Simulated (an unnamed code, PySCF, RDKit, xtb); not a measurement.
**C3H3F5O: which of the isomers drawn lies lowest?**

A sample of isomers of C3H3F5O is drawn. Aim: find which of them has the lowest free energy at 298.15 K, then its properties. The sample is small against all isomers, and the most stable one of this formula need not be in it.

The funnel: GFN2-xTB relaxations, single points with a density functional, relaxations at PBE0-D3(BJ)/def2-SVP, harmonic vibrations (at GFN2-xTB), and a last energy at a higher level. All values are calculated.

**1. Possible bonding patterns**

Isomers were taken from a list of plausible structures; this is a sample, not all of them. That gives 4 candidates.

| label | SMILES | spin |
| --- | --- | --- |
| c432 | O[C@H](C(F)F)C(F)(F)F | singlet |
| c510 | FC[C@H](F)OC(F)(F)F | singlet |
| c553 | FC(F)COC(F)(F)F | singlet |
| c602 | FC(F)OCC(F)(F)F | singlet |

Candidates are built by distance geometry, with a force field where one applies, in up to four conformers (letters a to d).

**2. First filter: tight binding**

All 12 starts are relaxed the same way. One of them, c602a (taken from a list of plausible isomers, embedded by distance geometry and MMFF94), in full:

start.xyz reads:

```xyz
12
c602a
C     -0.588748     0.924091     0.015023
C      0.871928    -0.908289     0.534237
C     -0.014188    -1.450068     1.688897
F     -1.133887     1.121313     1.218269
F     -0.504582     2.169798    -0.563781
F      0.310985    -2.755668     1.958466
F      0.164495    -0.705930     2.824874
F     -1.374713    -1.378613     1.382465
O      0.757128     0.492091     0.297425
H     -1.170710     0.231697    -0.571107
H      0.525135    -1.471099    -0.350268
H      1.881825    -1.148734     0.726318
```

The run is started by

```sh
$ xtb start.xyz --gfn 2 --opt
```

Standard output, shortened:

```text
* xtb version 6.7.1
[...]
          :  # basis functions                  39          :
[...]
          :  # electrons                        56          :
[...]
          :  Hamiltonian                  GFN2-xTB          :
[...]
          :  net charge                          0          :
          :  unpaired electrons                  0          :
[...]
   *** convergence criteria satisfied after 10 iterations ***
[...]
   *** GEOMETRY OPTIMIZATION CONVERGED AFTER 10 ITERATIONS ***
[...]
   *** convergence criteria satisfied after 3 iterations ***
[...]
         ::                     SUMMARY                     ::
         :::::::::::::::::::::::::::::::::::::::::::::::::::::
         :: total energy             -35.686948160370 Eh    ::
         :: gradient norm              0.000739637152 Eh/a0 ::
         :: HOMO-LUMO gap             11.720663093995 eV    ::
         ::.................................................::
         :: SCC energy               -35.818793251549 Eh    ::
         :: -> isotropic ES            0.086779357831 Eh    ::
         :: -> anisotropic ES          0.004374184938 Eh    ::
         :: -> anisotropic XC         -0.034693950916 Eh    ::
         :: -> dispersion             -0.006863671607 Eh    ::
         :: repulsion energy           0.131845091179 Eh    ::
         :: add. restraining           0.000000000000 Eh    ::
         :: total charge              -0.000000000000 e     ::
         :::::::::::::::::::::::::::::::::::::::::::::::::::::
[...]
        28        2.0000           -0.5002619             -13.6128 (HOMO)
        29                         -0.0695354              -1.8922 (LUMO)
[...]
     #   Z          covCN         q      C6AA      α(0)
     1   6          3.369     0.440    17.402     6.526
     2   6          3.702     0.052    19.859     6.372
     3   6          3.326     0.478    17.529     6.652
     4   9          0.787    -0.207    11.313     3.973
     5   9          0.788    -0.192    11.148     3.944
     6   9          0.791    -0.196    11.190     3.951
     7   9          0.790    -0.173    10.958     3.910
     8   9          0.790    -0.195    11.186     3.951
     9   8          1.705    -0.263    18.361     5.785
    10   1          0.922     0.056     2.250     2.346
    11   1          0.923     0.079     1.986     2.204
    12   1          0.924     0.121     1.605     1.981
[...]
     #   Z sym  total        # sym  WBO       # sym  WBO       # sym  WBO
 ---------------------------------------------------------------------------
     1   6      3.873 --     9      1.016     5      0.962     4      0.945
                            10      0.932
     2   6      3.935 --     9      0.986    11      0.959    12      0.957
                             3      0.939
     3   6      3.850 --     7      0.976     8      0.953     6      0.952
                             2      0.939
     4   9      1.065 --     1      0.945
     5   9      1.076 --     1      0.962
     6   9      1.077 --     3      0.952
     7   9      1.106 --     3      0.976
     8   9      1.081 --     3      0.953
     9   8      2.157 --     1      1.016     2      0.986
    10   1      0.997 --     1      0.932
[...]
molecular dipole:
                 x           y           z       tot (Debye)
 q only:        0.577      -0.733      -0.916
   full:        0.524      -0.917      -1.081       3.842
molecular quadrupole (traceless):
[...]
          | TOTAL ENERGY              -35.686948160370 Eh   |
          | GRADIENT NORM               0.000739637152 Eh/α |
          | HOMO-LUMO GAP              11.720663093995 eV   |
           -------------------------------------------------
[...]
```

**3. Distinct minima at GFN2-xTB**

12 of the 12 relaxations converged. 12 distinct structures remain:

| label | start | SMILES after | spin | energy (kcal/mol) |
| --- | --- | --- | --- | --- |
| c553a | drawn | FC(F)COC(F)(F)F | singlet | 0.0 |
| c510a | drawn | FC[C@H](F)OC(F)(F)F | singlet | 0.1 |
| c553d | drawn | FC(F)COC(F)(F)F | singlet | 0.1 |
| c553c | drawn | FC(F)COC(F)(F)F | singlet | 0.3 |
| c510b | drawn | FC[C@H](F)OC(F)(F)F | singlet | 0.7 |
| c553b | drawn | FC(F)COC(F)(F)F | singlet | 3.0 |
| c510c | drawn | FC[C@H](F)OC(F)(F)F | singlet | 3.2 |
| c602a | drawn | FC(F)OCC(F)(F)F | singlet | 8.0 |
| c602b | drawn | FC(F)OCC(F)(F)F | singlet | 8.7 |
| c432a | drawn | O[C@H](C(F)F)C(F)(F)F | singlet | 12.9 |
| c432b | drawn | O[C@H](C(F)F)C(F)(F)F | singlet | 13.1 |
| c432c | drawn | O[C@H](C(F)F)C(F)(F)F | singlet | 14.2 |

**4. Screening with a density functional**

A choice of the minima (the low ones first, few conformers of a pattern, up to a cap) and the lowest that fell apart get a single point at r2SCAN-D4/def2-SVP on the tight-binding geometry, and one at HF/STO-3G for comparison. The lowest singlets are also tried as triplets at the same geometry (label ending in t). Within 30 kcal/mol but not screened, among others: c553c, c553b, c510c, c432c. The first, c553a:

input.yaml reads:

```yaml
crystal:
  periodic: [false, false, false]
  atoms:
    - {symbol: C, position_ang: [-1.394418, -0.134468, -1.741428]}
    - {symbol: C, position_ang: [-2.071979, -0.280964, -0.371596]}
    - {symbol: C, position_ang: [-0.348747, -1.234727, 0.914726]}
    - {symbol: F, position_ang: [-2.299580, 0.305339, -2.643910]}
    - {symbol: F, position_ang: [-0.418238, 0.795707, -1.702198]}
    - {symbol: F, position_ang: [-0.187853, -0.095940, 1.600864]}
    - {symbol: F, position_ang: [0.636089, -1.254681, 0.000661]}
    - {symbol: F, position_ang: [-0.123692, -2.239946, 1.747003]}
    - {symbol: O, position_ang: [-1.561260, -1.373478, 0.388411]}
    - {symbol: H, position_ang: [-0.964894, -1.077727, -2.111803]}
    - {symbol: H, position_ang: [-1.981833, 0.658848, 0.184842]}
    - {symbol: H, position_ang: [-3.125400, -0.523045, -0.525115]}
basis:
  gaussian: {orbitals: def2-SVP}
hamiltonian: {xc: {name: r2SCAN}, dispersion: d4}
scf: {lower_state_search: "off"}
```

The run is started by

```sh
$ dft run input.yaml --threads 4 --pin off --max-ram 7830MiB --events-out events.jsonl --progress --plain --runs-dir runs
```

Standard output, shortened:

```text
Warning: RAYON_NUM_THREADS=4 ignored (pool sized by the plan → 4); use --threads N
Functional definition: r2SCAN
  name "r2SCAN"
[...]
1531 factors; their error is unknown
[...]
mean field -18768.56348341 eV, -689.7319862262 hartree, gradient 3.2e-6 eV, S^2 0.000000; 0 other end points of the search recorded, 0 dependent functions left out
reference -18768.56348975 eV, -689.7319864592 hartree; 37, 37 occupied and 104, 104 virtual orbitals, 1531 factors
Total energy: -18768.62766432 eV, -689.7343448310 hartree
Checks for a lower state left out: stability, starts, cluster_reference, orbital_swaps, neighbouring_geometries, increment
```

It took 2 s on 4 threads of Arm Neoverse V1, shared host; peak memory 0.19 GiB.

Relative energies in kcal/mol, each column from its lowest structure that stays in one piece:

| label | SMILES | spin | GFN2-xTB | HF/STO-3G | r2SCAN-D4/def2-SVP |
| --- | --- | --- | --- | --- | --- |
| c553d | FC(F)COC(F)(F)F | singlet | 0.1 | 0.3 | 0.0 |
| c553a | FC(F)COC(F)(F)F | singlet | 0.0 | 0.0 | 0.7 |
| c602b | FC(F)OCC(F)(F)F | singlet | 8.7 | 1.5 | 0.9 |
| c602a | FC(F)OCC(F)(F)F | singlet | 8.0 | 2.5 | 1.0 |
| c432a | O[C@H](C(F)F)C(F)(F)F | singlet | 12.9 | 12.2 | 2.4 |
| c432b | O[C@H](C(F)F)C(F)(F)F | singlet | 13.1 | 12.6 | 3.0 |
| c510a | FC[C@H](F)OC(F)(F)F | singlet | 0.1 | 0.5 | 4.0 |
| c510b | FC[C@H](F)OC(F)(F)F | singlet | 0.7 | 0.5 | 5.3 |
| c553dt | FC(F)COC(F)(F)F | triplet | – | – | 197.7 |
| c602bt | FC(F)OCC(F)(F)F | triplet | – | – | 205.2 |

**5. Refinement at PBE0-D3(BJ)/def2-SVP**

4 candidates are relaxed at PBE0-D3(BJ)/def2-SVP (chosen among the lowest in one piece, one conformer a pattern). The first, c553d:

input.yaml reads:

```yaml
crystal:
  periodic: [false, false, false]
  atoms:
    - {symbol: C, position_ang: [-2.575992, -0.192797, -0.546267]}
    - {symbol: C, position_ang: [-1.371740, 0.069607, 0.368671]}
    - {symbol: C, position_ang: [-1.861066, 1.898557, 1.752067]}
    - {symbol: F, position_ang: [-3.215224, -1.321658, -0.180803]}
    - {symbol: F, position_ang: [-2.125251, -0.395209, -1.805096]}
    - {symbol: F, position_ang: [-2.175854, 2.215199, 2.994204]}
    - {symbol: F, position_ang: [-2.801076, 2.437768, 0.950715]}
    - {symbol: F, position_ang: [-0.727284, 2.548877, 1.440709]}
    - {symbol: O, position_ang: [-1.757826, 0.582881, 1.642448]}
    - {symbol: H, position_ang: [-3.310118, 0.626253, -0.569325]}
    - {symbol: H, position_ang: [-0.873560, -0.880109, 0.578608]}
    - {symbol: H, position_ang: [-0.680441, 0.748085, -0.141271]}
basis:
  gaussian: {orbitals: def2-SVP}
hamiltonian: {xc: {name: PBE0}, dispersion: d3bj}
scf: {lower_state_search: off}
relax: {f_tol: 0.006}
```

The run is started by

```sh
$ dft run input.yaml --threads 4 --pin off --max-ram 7830MiB --events-out events.jsonl --progress --plain --runs-dir runs
```

Standard output, shortened:

```text
Warning: RAYON_NUM_THREADS=4 ignored (pool sized by the plan → 4); use --threads N
[...]
Functional definition: PBE0
  name "PBE0"
[...]
1512 factors; integrals over basis functions are off by at most 3.4e-4 eV
[...]
mean field -18758.62678292 eV, -689.3668192184 hartree, gradient 5.5e-6 eV, S^2 0.000000; 0 other end points of the search recorded, 0 dependent functions left out
[...]
reference -18758.62679998 eV, -689.3668198452 hartree; 37, 37 occupied and 104, 104 virtual orbitals, 1512 factors
relax step   1: F+E_penalty+E_count = -18758.81091332 eV  Δ(F+E_penalty+E_count) = +0.000e0 eV  max|allowed force component| = 1.318e0 eV/Å  Δτ_max = 0.0000 Å  (16 SCF iters, accepted)
[...]
relax step   4: F+E_penalty+E_count = -18758.86411197 eV  Δ(F+E_penalty+E_count) = -6.777e-3 eV  max|allowed force component| = 2.173e-1 eV/Å  Δτ_max = 0.0705 Å  (18 SCF iters, accepted)
[...]
Atom 3 at    -3.276123    -1.224161     0.012033 Å, force     0.000200    -0.000230     0.000182 eV/Å
Atom 4 at    -2.120104    -0.632908    -1.747606 Å, force     0.000576    -0.000005     0.000582 eV/Å
Atom 5 at    -2.267514     2.117910     3.009678 Å, force     0.000051     0.000138     0.000529 eV/Å
Atom 6 at    -2.710215     2.477063     0.927724 Å, force    -0.000254     0.000264    -0.000064 eV/Å
Atom 7 at    -0.676464     2.498345     1.606008 Å, force     0.000024     0.000290    -0.000002 eV/Å
Atom 8 at    -1.778999     0.571532     1.593739 Å, force    -0.000164    -0.002156    -0.001617 eV/Å
Atom 9 at    -3.266106     0.636309    -0.704301 Å, force     0.000282     0.000503     0.000193 eV/Å
Atom 10 at    -0.793195    -0.786761     0.450403 Å, force     0.000506     0.000170     0.000764 eV/Å
Atom 11 at    -0.761601     0.874369    -0.204414 Å, force     0.000252     0.000241     0.000080 eV/Å
Dipole moment:     0.193790     0.079914    -0.164407 e Å
Checks for a lower state left out: stability, starts, cluster_reference, orbital_swaps, neighbouring_geometries, increment
```

Wall time 26 s (4 threads of Arm Neoverse V1, shared host); peak memory 0.37 GiB.

Energy change by step (eV): 0.0000, -0.0334, -0.0464, -0.0532, -0.0496, -0.0569, -0.0586, -0.0586, -0.0588, -0.0590, -0.0591, -0.0591.

After the run. Bond lengths: C1–C2 1.515 Å, C1–F4 1.345 Å, C1–F5 1.350 Å, C3–F6 1.314 Å, C3–F7 1.342 Å, C3–F8 1.336 Å, C2–O9 1.415 Å, C3–O9 1.339 Å, C1–H10 1.103 Å, C2–H11 1.099 Å, C2–H12 1.100 Å. Some angles: C1–C2–O9 111.5°, C2–C1–F4 109.9°, C2–C1–F5 107.5°, F4–C1–F5 108.5°, F6–C3–F7 108.7°, F6–C3–F8 108.8°, F6–C3–O9 108.5°, F7–C3–F8 106.4°, F7–C3–O9 112.1°, F8–C3–O9 112.2°.

**6. The relaxed candidates**

| label | spin | r2SCAN-D4/def2-SVP (kcal/mol) | PBE0-D3(BJ)/def2-SVP, relaxed (kcal/mol) | time |
| --- | --- | --- | --- | --- |
| c553d | singlet | 0.0 | 0.0 | 26 s |
| c602b | singlet | 0.9 | 2.0 | 26 s |
| c432a | singlet | 2.4 | 3.3 | 14 s |
| c510a | singlet | 4.0 | 3.4 | 23 s |

c553d: Bond lengths: C1–C2 1.515 Å, C1–F4 1.345 Å, C1–F5 1.350 Å, C3–F6 1.314 Å, C3–F7 1.342 Å, C3–F8 1.336 Å, C2–O9 1.415 Å, C3–O9 1.339 Å, C1–H10 1.103 Å, C2–H11 1.099 Å, C2–H12 1.100 Å. Some angles: C1–C2–O9 111.5°, C2–C1–F4 109.9°, C2–C1–F5 107.5°, F4–C1–F5 108.5°, F6–C3–F7 108.7°, F6–C3–F8 108.8°, F6–C3–O9 108.5°, F7–C3–F8 106.4°, F7–C3–O9 112.1°, F8–C3–O9 112.2°.

c602b: Bond lengths: C2–C3 1.512 Å, C1–F4 1.326 Å, C1–F5 1.350 Å, C3–F6 1.330 Å, C3–F7 1.336 Å, C3–F8 1.328 Å, C1–O9 1.357 Å, C2–O9 1.397 Å, C1–H10 1.109 Å, C2–H11 1.102 Å, C2–H12 1.105 Å. Some angles: C2–C3–F6 111.5°, C2–C3–F7 108.9°, C2–C3–F8 111.8°, F6–C3–F7 108.1°, F6–C3–F8 108.2°, F7–C3–F8 108.2°, C3–C2–O9 108.3°, F4–C1–F5 108.4°, F4–C1–O9 107.3°, F5–C1–O9 110.5°.

c432a: Bond lengths: C1–C2 1.525 Å, C1–C3 1.527 Å, C2–F4 1.343 Å, C2–F5 1.356 Å, C3–F6 1.326 Å, C3–F7 1.339 Å, C3–F8 1.335 Å, C1–O9 1.384 Å, O9–H10 0.967 Å, C1–H11 1.101 Å, C2–H12 1.102 Å. Some angles: C1–C2–F4 109.4°, C1–C2–F5 108.3°, F4–C2–F5 107.8°, C2–C1–C3 111.5°, C2–C1–O9 111.5°, C3–C1–O9 110.9°, C1–C3–F6 111.0°, C1–C3–F7 110.7°, C1–C3–F8 111.1°, F6–C3–F7 108.1°.

c510a: Bond lengths: C1–C2 1.510 Å, C1–F4 1.361 Å, C2–F5 1.357 Å, C3–F6 1.315 Å, C3–F7 1.330 Å, C3–F8 1.333 Å, C2–O9 1.394 Å, C3–O9 1.351 Å, C1–H10 1.102 Å, C1–H11 1.102 Å, C2–H12 1.103 Å. Some angles: C1–C2–F5 108.3°, C1–C2–O9 108.1°, F5–C2–O9 109.7°, C2–C1–F4 109.5°, F6–C3–F7 109.2°, F6–C3–F8 108.9°, F6–C3–O9 107.9°, F7–C3–F8 107.1°, F7–C3–O9 112.1°, F8–C3–O9 111.6°.

**7. Vibrations and thermal terms**

The lowest few in one piece go on as finalists. In this search the thermal terms come from GFN2-xTB at its own nearest minimum. The first, c553d:

start.xyz reads:

```xyz
12
c553d
C     -2.584449    -0.216798    -0.549674
C     -1.385581     0.127892     0.309293
C     -1.855081     1.894661     1.781777
F     -3.276123    -1.224161     0.012033
F     -2.120104    -0.632908    -1.747606
F     -2.267514     2.117910     3.009678
F     -2.710215     2.477063     0.927724
F     -0.676464     2.498345     1.606008
O     -1.778999     0.571532     1.593739
H     -3.266106     0.636309    -0.704301
H     -0.793195    -0.786761     0.450403
H     -0.761601     0.874369    -0.204414
```

The run is started by

```sh
$ xtb start.xyz --gfn 2 --ohess tight
```

Standard output, shortened:

```text
* xtb version 6.7.1
[...]
          :  # basis functions                  39          :
[...]
          :  # electrons                        56          :
[...]
          :  Hamiltonian                  GFN2-xTB          :
[...]
          :  net charge                          0          :
          :  unpaired electrons                  0          :
[...]
   *** convergence criteria satisfied after 10 iterations ***
[...]
   *** GEOMETRY OPTIMIZATION CONVERGED AFTER 14 ITERATIONS ***
[...]
   *** convergence criteria satisfied after 3 iterations ***
[...]
         ::                     SUMMARY                     ::
         :::::::::::::::::::::::::::::::::::::::::::::::::::::
         :: total energy             -35.699512920565 Eh    ::
         :: gradient norm              0.000351797758 Eh/a0 ::
         :: HOMO-LUMO gap             11.087717550006 eV    ::
         ::.................................................::
         :: SCC energy               -35.834040086282 Eh    ::
         :: -> isotropic ES            0.088767930150 Eh    ::
         :: -> anisotropic ES          0.001626591614 Eh    ::
         :: -> anisotropic XC         -0.034166406937 Eh    ::
         :: -> dispersion             -0.006570962397 Eh    ::
         :: repulsion energy           0.134527165718 Eh    ::
         :: add. restraining           0.000000000000 Eh    ::
         :: total charge              -0.000000000000 e     ::
         :::::::::::::::::::::::::::::::::::::::::::::::::::::
[...]
        28        2.0000           -0.4934990             -13.4288 (HOMO)
        29                         -0.0860328              -2.3411 (LUMO)
[...]
molecular dipole:
                 x           y           z       tot (Debye)
 q only:        0.443      -0.166      -0.147
   full:        0.459      -0.016      -0.131       1.213
molecular quadrupole (traceless):
[...]
          | TOTAL ENERGY              -35.699512920565 Eh   |
          | TOTAL ENTHALPY            -35.623479570737 Eh   |
          | TOTAL FREE ENERGY         -35.667703069905 Eh   |
          | GRADIENT NORM               0.000351812310 Eh/α |
[...]
```

**8. Zero-point energy and free-energy terms**

As xtb prints them, at 298.15 K, with its own treatment of low modes:

| label | SMILES | spin | lowest mode (cm⁻¹) | zero-point (kcal/mol) | G − E (kcal/mol) |
| --- | --- | --- | --- | --- | --- |
| c553d | FC(F)COC(F)(F)F | singlet | 30 | 41.6 | 20.0 |
| c602b | FC(F)OCC(F)(F)F | singlet | 33 | 41.4 | 19.4 |
| c432a | O[C@H](C(F)F)C(F)(F)F | singlet | 37 | 41.2 | 19.7 |
| c510a | FC[C@H](F)OC(F)(F)F | singlet | 27 | 41.6 | 19.7 |

**9. Energies at the top level**

Each finalist gets a single point at CCSD(T)/def2-SVP + MP2/def2-TZVPP - MP2/def2-SVP.

c553d, CCSD(T)/def2-SVP:

input.yaml reads:

```yaml
basis:
  gaussian: {orbitals: def2-SVP}
crystal:
  periodic: [false, false, false]
  atoms:
    - {symbol: C, position_ang: [-2.584449, -0.216798, -0.549674]}
    - {symbol: C, position_ang: [-1.385581, 0.127892, 0.309293]}
    - {symbol: C, position_ang: [-1.855081, 1.894661, 1.781777]}
    - {symbol: F, position_ang: [-3.276123, -1.224161, 0.012033]}
    - {symbol: F, position_ang: [-2.120104, -0.632908, -1.747606]}
    - {symbol: F, position_ang: [-2.267514, 2.117910, 3.009678]}
    - {symbol: F, position_ang: [-2.710215, 2.477063, 0.927724]}
    - {symbol: F, position_ang: [-0.676464, 2.498345, 1.606008]}
    - {symbol: O, position_ang: [-1.778999, 0.571532, 1.593739]}
    - {symbol: H, position_ang: [-3.266106, 0.636309, -0.704301]}
    - {symbol: H, position_ang: [-0.793195, -0.786761, 0.450403]}
    - {symbol: H, position_ang: [-0.761601, 0.874369, -0.204414]}
correlation: {method: ccsd_t, frozen_orbitals: {F: 1, C: 1, O: 1, H: 0}}
```

The run is started by

```sh
$ dft run input.yaml --threads 4 --pin off --max-ram 7830MiB --events-out events.jsonl --progress --plain --runs-dir runs
```

Standard output, shortened:

```text
Warning: RAYON_NUM_THREADS=4 ignored (pool sized by the plan → 4); use --threads N
Functional definition: HF
  name "HF"
[...]
1371 factors; integrals over basis functions are off by at most 1.3e-3 eV
[...]
mean field -18690.90615888 eV, -686.8781321875 hartree, gradient 2.2e-6 eV, S^2 0.000000; 0 other end points of the search recorded, 0 dependent functions left out
9 core orbitals not correlated: weight in the atoms' cores, before any rotation towards them, 1.000 or more for the frozen orbitals, at most 0.000 for the correlated occupied ones
reference -18690.90615888 eV, -686.8781321875 hartree; 28, 28 occupied and 104, 104 virtual orbitals, 1371 factors
second order -40.51616255 eV of doubles, -0.00000000 eV of singles
cycle   1  -40.51488305 eV  change    1.3e-3 eV  update   1.3e-1
[...]
cycle   9  -41.52131872 eV  change   -5.6e-6 eV  update   1.2e-5
perturbative correction -0.88810808 eV, -0.0326373701 hartree
Total energy: -18733.31558568 eV, -688.4366498763 hartree
```

It took 56 s on 4 threads of Arm Neoverse V1, shared host; peak memory 1.4 GiB.

**10. c553d at MP2/def2-TZVPP**

Edit input.yaml of step 9 so:

```diff
@@ -1,3 +1 @@
-basis:
-  gaussian: {orbitals: def2-SVP}
 crystal:
@@ -17,2 +15,5 @@
     - {symbol: H, position_ang: [-0.761601, 0.874369, -0.204414]}
-correlation: {method: ccsd_t, frozen_orbitals: {F: 1, C: 1, O: 1, H: 0}}
+basis:
+  gaussian: {orbitals: def2-TZVPP}
+magnetization: {spin_polarized: false, initial_magnetization: 0}
+correlation: {method: mp2, frozen_orbitals: {F: 1, C: 1, O: 1, H: 0}}
```

The run is started by

```sh
$ dft run input.yaml --threads 4 --pin off --max-ram 7830MiB --events-out events.jsonl --progress --plain --runs-dir runs
```

Standard output:

```text
Warning: RAYON_NUM_THREADS=4 ignored (pool sized by the plan → 4); use --threads N
[... 2 set-up lines as earlier in the session ...]
  exchange = exact_x
  correlation = 0
2089 factors; integrals over basis functions are off by at most 9.5e-4 eV
mean field evaluation 1: about -18707.6516 eV, gradient 5.7e1 eV
mean field evaluation 2: about -18708.0439 eV, gradient 5.8e1 eV
mean field evaluation 4: about -18713.8659 eV, gradient 4.5e0 eV
mean field evaluation 8: about -18713.9374 eV, gradient 2.7e-1 eV
mean field -18713.93771581 eV, -687.7245262935 hartree, gradient 2.4e-6 eV, S^2 0.000000; 0 other end points of the search recorded, 0 dependent functions left out
9 core orbitals not correlated: weight in the atoms' cores, before any rotation towards them, 1.000 or more for the frozen orbitals, at most 0.000 for the correlated occupied ones
reference -18713.93771581 eV, -687.7245262935 hartree; 28, 28 occupied and 284, 284 virtual orbitals, 2089 factors
second order -53.05958304 eV of doubles, -0.00000000 eV of singles
Total energy: -18766.99729885 eV, -689.6744300051 hartree
```

Wall time 9 s (4 threads of Arm Neoverse V1, shared host); peak memory 1.1 GiB.

(Continued in part 2 of 2.)
